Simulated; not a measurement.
# CH2NSi (SMILES N#C[SiH2]): UHSE06/STO-3G

Aim: the electronic atomisation energy of CH2NSi at UHSE06/STO-3G, from 5 runs. 

The calculation is run with an electronic-structure code.

74 further runs of the same task are left out: 5 that didn't finish, 69 set aside as unsound or not needed.

### Step 1. The system as given

CH2NSi: 5 atoms, total charge 0, spin state doublet. SMILES: `N#C[SiH2]`. The shape is that of a PBE0-D4/def2-TZVP optimisation.

Bond lengths: N1–C2 1.155 Å, C2–Si3 1.830 Å, Si3–H4 1.480 Å, Si3–H5 1.480 Å. Angles: N1–C2–Si3 175.8°, C2–Si3–H4 109.4°, C2–Si3–H5 109.4°, H4–Si3–H5 114.2°.

### Step 2. A single-point energy at UHSE06/STO-3G

Contents of in.yaml:

```yaml
crystal:
  periodic: [false, false, false]
  atoms:
    - {symbol: N, position_ang: [1.041800, -1.219200, 1.572300]}
    - {symbol: C, position_ang: [0.565900, -0.625200, 0.703900]}
    - {symbol: Si, position_ang: [-0.092000, 0.267800, -0.751900]}
    - {symbol: H, position_ang: [-1.455400, -0.223000, -1.053700]}
    - {symbol: H, position_ang: [-0.010400, 1.726000, -0.511800]}
basis:
  gaussian: {orbitals: STO-3G}
magnetization: {spin_polarized: true, initial_magnetization: 1}
hamiltonian: {xc: hse06}
accuracy: high
```

On the command line:

```sh
$ dft run in.yaml --threads 1 --pin off --max-ram 2610MiB --events-out events.jsonl --progress --plain --runs-dir runs
```

The log of the run:

```text
Warning: RAYON_NUM_THREADS=1 ignored (pool sized by the plan → 1); use --threads N
Functional definition: HSE06
  name "HSE06"
  parameter a = 0.25
  parameter omega = 0.11/bohr
  exchange = pbe_x - a*pbe_x_sr(omega) + a*exact_x_sr(omega)
  correlation = pbe_c
375 factors; integrals over basis functions are off by at most 1.1e-8 eV
57 factors; integrals over basis functions are off by at most 1.4e-9 eV
mean field evaluation 1: about -10301.8137 eV, gradient 2.1e1 eV
mean field evaluation 2: about -10280.0372 eV, gradient 6.3e1 eV
mean field evaluation 4: about -10304.6437 eV, gradient 1.3e0 eV
mean field evaluation 8: about -10304.5890 eV, gradient 2.3e-2 eV
mean field evaluation 16: about -10304.5890 eV, gradient 1.6e-5 eV
mean field -10304.58901627 eV, -378.6866616466 hartree, gradient 6.1e-8 eV, S^2 0.753665; 0 other end points of the search recorded, 0 dependent functions left out
reference -10304.58901795 eV, -378.6866617083 hartree; 15, 14 occupied and 6, 7 virtual orbitals, 375 factors
Total energy: -10304.58901795 eV, -378.6866617083 hartree
```

Wall time 2.6 s (1 thread of Arm Neoverse V1, shared host); peak memory 0.13 GiB.

### Step 3. The C atom at the same level

Contents of in.yaml:

```yaml
crystal:
  periodic: [false, false, false]
  atoms:
    - {symbol: C, position_ang: [0.000000, 0.000000, 0.000000]}
basis:
  gaussian:
    orbitals: STO-3G
magnetization:
  spin_polarized: true
  initial_magnetization: 2
accuracy: high
hamiltonian:
  xc: {name: HSE06}
```

Run the same way, it converges to -37.30100 Eh (log not shown).

### Step 4. The H atom at the same level

Contents of run.yaml:

```yaml
crystal:
  periodic: [false, false, false]
  atoms:
    - {symbol: H, position_ang: [0.000000, 0.000000, 0.000000]}
basis:
  gaussian:
    orbitals: STO-3G
magnetization:
  spin_polarized: true
  initial_magnetization: 1
accuracy: high
hamiltonian:
  xc: hse06
```

Run the same way, it converges to -0.46620 Eh (log not shown).

### Step 5. The N atom

Contents of run.yaml:

```yaml
crystal:
  periodic: [false, false, false]
  atoms:
    - {symbol: N, position_ang: [0.000000, 0.000000, 0.000000]}
basis:
  gaussian:
    orbitals: STO-3G
magnetization:
  spin_polarized: true
  initial_magnetization: 3
hamiltonian:
  xc: hse06
accuracy: high
```

On the command line:

```sh
$ dft run run.yaml --threads 1 --pin off --max-ram 2610MiB --events-out events.jsonl --progress --plain --runs-dir runs
```

The log of the run:

```text
Warning: RAYON_NUM_THREADS=1 ignored (pool sized by the plan → 1); use --threads N
[... 6 set-up lines as earlier in the session ...]
15 factors; integrals over basis functions are off by at most 1.1e-9 eV
13 factors; integrals over basis functions are off by at most 2.7e-10 eV
mean field evaluation 1: about -1464.9565 eV, gradient 5.6e-10 eV
mean field evaluation 2: about -1464.9563 eV, gradient 1.4e-9 eV
mean field -1464.95630955 eV, -53.8361513930 hartree, gradient 0.0e0 eV, S^2 3.750000; 0 other end points of the search recorded, 0 dependent functions left out
reference -1464.95631042 eV, -53.8361514248 hartree; 5, 2 occupied and 0, 3 virtual orbitals, 15 factors
Total energy: -1464.95631042 eV, -53.8361514248 hartree
```

It took 0.26 s on 1 thread of Arm Neoverse V1, shared host.

### Step 6. The Si atom

Contents of in.yaml:

```yaml
crystal:
  periodic: [false, false, false]
  atoms:
    - symbol: Si
      position_ang: [0.000000, 0.000000, 0.000000]
basis:
  gaussian:
    orbitals: STO-3G
magnetization:
  spin_polarized: true
  initial_magnetization: 2
hamiltonian:
  xc: {name: HSE06}
accuracy: high
```

Run the same way, it converges to -285.81686 Eh (log not shown).

### Step 7. What came out

At UHSE06/STO-3G:

```
                     quantity          value
       molecule: total energy  -378.68666 Eh
               molecule: ⟨S²⟩          0.754
         C atom: total energy   -37.30100 Eh
                 C atom: ⟨S²⟩          2.000
         H atom: total energy    -0.46620 Eh
                 H atom: ⟨S²⟩          0.750
         N atom: total energy   -53.83615 Eh
                 N atom: ⟨S²⟩          3.750
        Si atom: total energy  -285.81686 Eh
                Si atom: ⟨S²⟩          2.000
electronic atomisation energy      21.776 eV
```

What this shows: Taking the molecule apart into free atoms costs 21.78 eV (2101 kJ/mol), before zero-point energy and without spin-orbit coupling. In a minimal basis such a difference can be off by several eV, whatever the method.
